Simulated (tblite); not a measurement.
# One shape, several levels: doublet [MoNH3O3]+

Aim: a comparison of 3 runs (IPEA1-xTB, GFN2-xTB, GFN1-xTB) of doublet [MoNH3O3]+. 

The results are computed with tblite 0.8.0.

3 further runs of the same task are left out: 3 set aside as unsound or not needed.

## Step 1: The system as given

[MoNH3O3]+ has 8 atoms, charge +1, and is taken as a doublet. As SMILES of the parent species, `[NH2][Mo](=[O])(=[O])[OH]`. The coordinates come from a PBE0-D4/def2-TZVP relaxation. This is one conformer, not always the lowest. That shape belongs to the parent species and isn't relaxed for this state.

Bond lengths: N1–Mo2 1.923 Å, Mo2–O3 1.679 Å, Mo2–O4 1.680 Å, Mo2–O5 1.880 Å, N1–H6 1.009 Å, N1–H7 1.009 Å, O5–H8 0.960 Å. Angles: N1–Mo2–O3 108.2°, N1–Mo2–O4 107.9°, N1–Mo2–O5 110.5°, O3–Mo2–O4 111.8°, O3–Mo2–O5 108.5°, O4–Mo2–O5 110.0°, Mo2–N1–H6 123.6°, Mo2–N1–H7 123.3°, Mo2–O5–H8 122.3°, H6–N1–H7 111.8°.

## Step 2: Energy and gradient at IPEA1-xTB (run 1)

File xtb_job.py:

```python
# IPEA1-xTB energy and gradient with ASE
import json
import numpy as np
from ase import Atom, Atoms
from tblite.ase import TBLite
from ase.units import Hartree
from ase.units import Debye

molecule = Atoms([
    Atom("N", (0.344100, 0.984300, 0.964600)),
    Atom("Mo", (0.280600, -0.362500, -0.407200)),
    Atom("O", (1.545600, -1.435300, -0.146300)),
    Atom("O", (0.412600, 0.407300, -1.894400)),
    Atom("O", (-1.337600, -1.314700, -0.318800)),
    Atom("H", (0.120100, 1.954900, 0.804600)),
    Atom("H", (0.796200, 0.846500, 1.856100)),
    Atom("H", (-2.069600, -1.137600, -0.914500)),
])
start = molecule.get_positions()

molecule.calc = TBLite(
    method="IPEA1-xTB",
    charge=1,
    multiplicity=2,
    accuracy=0.1,
    spin_polarization=1.0,
    verbosity=0,
)
print(f"Energy: {molecule.get_potential_energy() / Hartree:.6f} Eh")
print(f"Dipole: {np.linalg.norm(molecule.get_dipole_moment()) / Debye:.4f} D")
for a, q in zip(molecule, molecule.get_charges()):
    print(f"{a.symbol}{a.index + 1} {q:+.4f}")
print("Forces (eV/angstrom):")
for a, F in zip(molecule, molecule.get_forces()):
    print(f"{a.symbol:<2} {F[0]:11.6f} {F[1]:11.6f} {F[2]:11.6f}")
json.dump(dict(energy=molecule.get_potential_energy(), forces=molecule.get_forces().tolist(), dipole=molecule.get_dipole_moment().tolist(), charges=molecule.get_charges().tolist(),
               symbols=molecule.get_chemical_symbols(), start=start.tolist(), final=molecule.positions.tolist()), open("results.json", "w"))
```

Started as:

```console
python xtb_job.py
```

The log of the run:

```text
Energy: -21.334735 Eh
Dipole: 5.4290 D
N1 -0.2468
Mo2 +1.3660
O3 -0.3163
O4 -0.3217
O5 -0.3131
H6 +0.2648
H7 +0.2657
H8 +0.3014
Forces (eV/angstrom):
N     0.195283   -1.087593   -1.258303
Mo   -0.868044   -1.760812   -1.148894
O    -0.743754    0.553065    0.210952
O    -0.354445   -0.332035    1.186912
O     2.531109    1.724542   -0.324739
H    -0.167718    0.970424    0.419496
H     0.203434    0.367404    0.988661
H    -0.795865   -0.434995   -0.074086
```

Wall time 0.31 s (1 thread of Intel Xeon at 2.70GHz, shared host).

## Step 3: Energy and forces at GFN2-xTB (run 2)

File input.xyz:

```xyz
8
start geometry
N      0.344100     0.984300     0.964600
Mo     0.280600    -0.362500    -0.407200
O      1.545600    -1.435300    -0.146300
O      0.412600     0.407300    -1.894400
O     -1.337600    -1.314700    -0.318800
H      0.120100     1.954900     0.804600
H      0.796200     0.846500     1.856100
H     -2.069600    -1.137600    -0.914500
```

File script.py:

```python
import json
import numpy as np
from tblite.interface import Calculator
from tblite.interface import symbols_to_numbers

symbols = list(map(str, np.loadtxt("input.xyz", skiprows=2, usecols=0, dtype=str, ndmin=1)))
numbers = np.array(symbols_to_numbers(symbols))
positions = np.loadtxt("input.xyz", skiprows=2, usecols=(1, 2, 3), ndmin=2) / 0.52917721

xtb = Calculator("GFN2-xTB", numbers, positions, charge=1, uhf=1)
xtb.set("verbosity", 0)
xtb.set("accuracy", 0.1)
wfn = xtb.singlepoint()

print(f"E(total): {wfn.get('energy') * 2625.4996:.8f} kJ/mol")
eps = np.atleast_2d(wfn.get("orbital-energies")) * 27.211386
occ = np.atleast_2d(wfn.get("orbital-occupations"))
filled = occ.sum(axis=0) if eps.shape[0] == 1 else occ[0]
homo = np.nonzero(filled > 0.5)[0].max()
print("  MO   occupation   energy/eV")
for i in range(max(0, homo - 4), min(eps.shape[1], homo + 5)):
    print(f"{i + 1:4d} {filled[i]:10.4f} {eps[0, i]:12.4f}")
mu = wfn.get("dipole") * 2.541746
print(f"Dipole moment: {np.linalg.norm(mu):.4f} D, components " + " ".join(f"{c:.4f}" for c in mu))
q = wfn.get("charges")
g = wfn.get("gradient")
print("atom     charge      dE/dx        dE/dy        dE/dz   (Eh/bohr)")
for i, s in enumerate(symbols):
    print(f"{s:<2}{i + 1:<3} {q[i]:9.4f} {g[i, 0]:12.7f} {g[i, 1]:12.7f} {g[i, 2]:12.7f}")
print(f"gradient norm {np.linalg.norm(g):.6f} Eh/bohr")
out = {k: np.asarray(wfn.get(k)).tolist() for k in ("energy", "gradient", "charges", "dipole", "orbital-energies", "orbital-occupations")}
out.update(symbols=symbols, positions=(positions * 0.529177210903).tolist())
json.dump(out, open("results.json", "w"))
```

Started as:

```console
python script.py
```

The log of the run:

```text
E(total): -47811.20593562 kJ/mol
  MO   occupation   energy/eV
  12     2.0000     -19.4265
  13     2.0000     -19.2253
  14     2.0000     -19.0592
  15     1.6289     -18.6998
  16     1.3711     -18.6726
  17     0.0000     -13.8815
  18     0.0000     -13.6296
  19     0.0000     -11.8011
  20     0.0000     -11.6813
Dipole moment: 3.8462 D, components -2.5328 2.0932 1.9992
atom     charge      dE/dx        dE/dy        dE/dz   (Eh/bohr)
N 1     -0.2898   -0.0002409    0.0192990    0.0216574
Mo2      1.1591    0.0039377    0.0275318    0.0225851
O 3     -0.2498    0.0137302   -0.0126004   -0.0043137
O 4     -0.2786    0.0073862    0.0059782   -0.0252072
O 5     -0.3680   -0.0374169   -0.0288636    0.0016679
H 6      0.3048    0.0032592   -0.0163931   -0.0034295
H 7      0.3070   -0.0050893   -0.0024695   -0.0163421
H 8      0.4155    0.0144339    0.0075175    0.0033821
gradient norm 0.079493 Eh/bohr
```

It took 0.25 s on 1 thread of Intel Xeon at 2.70GHz, shared host.

## Step 4: Energy and forces at GFN1-xTB (run 3)

File molecule.xyz:

```xyz
8

N      0.344100     0.984300     0.964600
Mo     0.280600    -0.362500    -0.407200
O      1.545600    -1.435300    -0.146300
O      0.412600     0.407300    -1.894400
O     -1.337600    -1.314700    -0.318800
H      0.120100     1.954900     0.804600
H      0.796200     0.846500     1.856100
H     -2.069600    -1.137600    -0.914500
```

File script.py:

```python
import json
import numpy as np
from tblite.interface import Calculator
from tblite.interface import symbols_to_numbers

symbols = list(map(str, np.loadtxt("molecule.xyz", skiprows=2, usecols=0, dtype=str, ndmin=1)))
numbers = np.array(symbols_to_numbers(symbols))
positions = np.loadtxt("molecule.xyz", skiprows=2, usecols=(1, 2, 3), ndmin=2) / 0.52917721

tb = Calculator("GFN1-xTB", numbers, positions, charge=1, uhf=1)
tb.set("accuracy", 0.1)
sp = tb.singlepoint()

print(f"E(total): {sp.get('energy') * 27.211386:.8f} eV")
eps = np.atleast_2d(sp.get("orbital-energies")) * 27.211386
occ = np.atleast_2d(sp.get("orbital-occupations"))
filled = occ.sum(axis=0) if eps.shape[0] == 1 else occ[0]
homo = np.nonzero(filled > 0.5)[0].max()
print("  MO   occupation   energy/eV")
for i in range(max(0, homo - 4), min(eps.shape[1], homo + 5)):
    print(f"{i + 1:4d} {filled[i]:10.4f} {eps[0, i]:12.4f}")
mu = sp.get("dipole") * 2.541746
print(f"|mu|: {np.linalg.norm(mu):.4f} D, components " + " ".join(f"{c:.4f}" for c in mu))
q = sp.get("charges")
g = sp.get("gradient")
print("atom     charge      dE/dx        dE/dy        dE/dz   (Eh/bohr)")
for i, s in enumerate(symbols):
    print(f"{s:<2}{i + 1:<3} {q[i]:9.4f} {g[i, 0]:12.7f} {g[i, 1]:12.7f} {g[i, 2]:12.7f}")
print(f"gradient norm {np.linalg.norm(g):.6f} Eh/bohr")
out = {k: np.asarray(sp.get(k)).tolist() for k in ("energy", "gradient", "charges", "dipole", "orbital-energies", "orbital-occupations")}
out.update(symbols=symbols, positions=(positions * 0.529177210903).tolist())
json.dump(out, open("results.json", "w"))
```

Started as:

```console
python script.py
```

The log of the run:

```text
------------------------------------------------------------
  cycle        total energy    energy error   density error
------------------------------------------------------------
      1     -19.52171106278  -1.9647757E+01   1.2709202E+00
      2     -20.30825135371  -7.8654029E-01   4.9502999E-01
      3     -20.31433354502  -6.0821913E-03   3.5802599E-01
      4     -20.47589551906  -1.6156197E-01   1.9023166E-01
      5     -20.43042914742   4.5466372E-02   2.2161674E-01
      6     -20.47496577970  -4.4536632E-02   1.6588896E-01
      7     -20.50811457876  -3.3148799E-02   1.1286409E-01
      8     -20.51692244882  -8.8078701E-03   9.5049281E-02
      9     -20.39944912235   1.1747333E-01   2.2913183E-01
     10     -20.42557781973  -2.6128697E-02   1.9980256E-01
     11     -20.42504211910   5.3570062E-04   2.0041647E-01
     12     -20.43468279988  -9.6406808E-03   1.8968865E-01
     13     -20.48880216495  -5.4119365E-02   1.4567319E-01
     14     -20.49701627732  -8.2141124E-03   1.3062122E-01
     15     -20.43035426328   6.6662014E-02   1.9592038E-01
     16     -20.47988420373  -4.9529940E-02   1.5838491E-01
[... 69 lines of this table left out ...]
     86     -20.54100061051  -5.7665723E-06   1.5984771E-03
     87     -20.54100416730  -3.5567823E-06   1.1721520E-03
     88     -20.54100632621  -2.1589186E-06   8.1029574E-04
     89     -20.54100754677  -1.2205519E-06   5.0113208E-04
     90     -20.54100812440  -5.7763296E-07   2.4338173E-04
     91     -20.54100829147  -1.6707487E-07   6.1067434E-05
     92     -20.54100830268  -1.1209931E-08   2.3428933E-06
     93     -20.54100830270  -1.6022739E-11   4.0501622E-07
------------------------------------------------------------

 total:                                   0.055 sec
E(total): -558.94930575 eV
  MO   occupation   energy/eV
  12     2.0000     -20.0081
  13     2.0000     -19.9545
  14     2.0000     -19.7401
  15     1.7337     -19.3594
  16     1.2663     -19.3070
  17     0.0000     -13.7542
  18     0.0000     -13.5508
  19     0.0000     -12.1393
  20     0.0000     -12.0438
|mu|: 6.5717 D, components -3.2923 4.0908 3.9514
atom     charge      dE/dx        dE/dy        dE/dz   (Eh/bohr)
N 1     -0.4630   -0.0033006    0.0086368    0.0116218
Mo2      2.1893    0.0149694    0.0462007    0.0298178
O 3     -0.5594    0.0164356   -0.0168551   -0.0042217
O 4     -0.5817    0.0078009    0.0065055   -0.0282291
O 5     -0.6469   -0.0471652   -0.0403159    0.0062294
H 6      0.3124    0.0004495   -0.0077817   -0.0069018
H 7      0.3159   -0.0003520   -0.0060322   -0.0084338
H 8      0.4335    0.0111624    0.0096421    0.0001173
gradient norm 0.096243 Eh/bohr
```

It took 0.31 s on 1 thread of Intel Xeon at 2.70GHz, shared host.

## Step 5: The series

| run | level | spin polarization | energy (Eh) | largest force (eV/Å) | wall time |
| --- | --- | --- | --- | --- | --- |
| 1 | IPEA1-xTB | 1 | -21.334734 | 3.080 | 0.31 s |
| 2 | GFN2-xTB | – | -18.210327 | 2.432 | 0.25 s |
| 3 | GFN1-xTB | – | -20.541008 | 3.207 | 0.31 s |

## Step 6: Summary of results

| quantity | value |
| --- | --- |
| run 3: total energy | -20.54101 Eh |
| run 3: HOMO energy (as the program lists it) | -19.31 eV |
| run 3: LUMO energy (as the program lists it) | -13.75 eV |
| run 3: largest force on an atom | 3.207 eV/Å |

Force-field and semi-empirical energies have zeros of their own, so their totals don't compare. All runs together took 0.87 s, the longest 0.31 s.
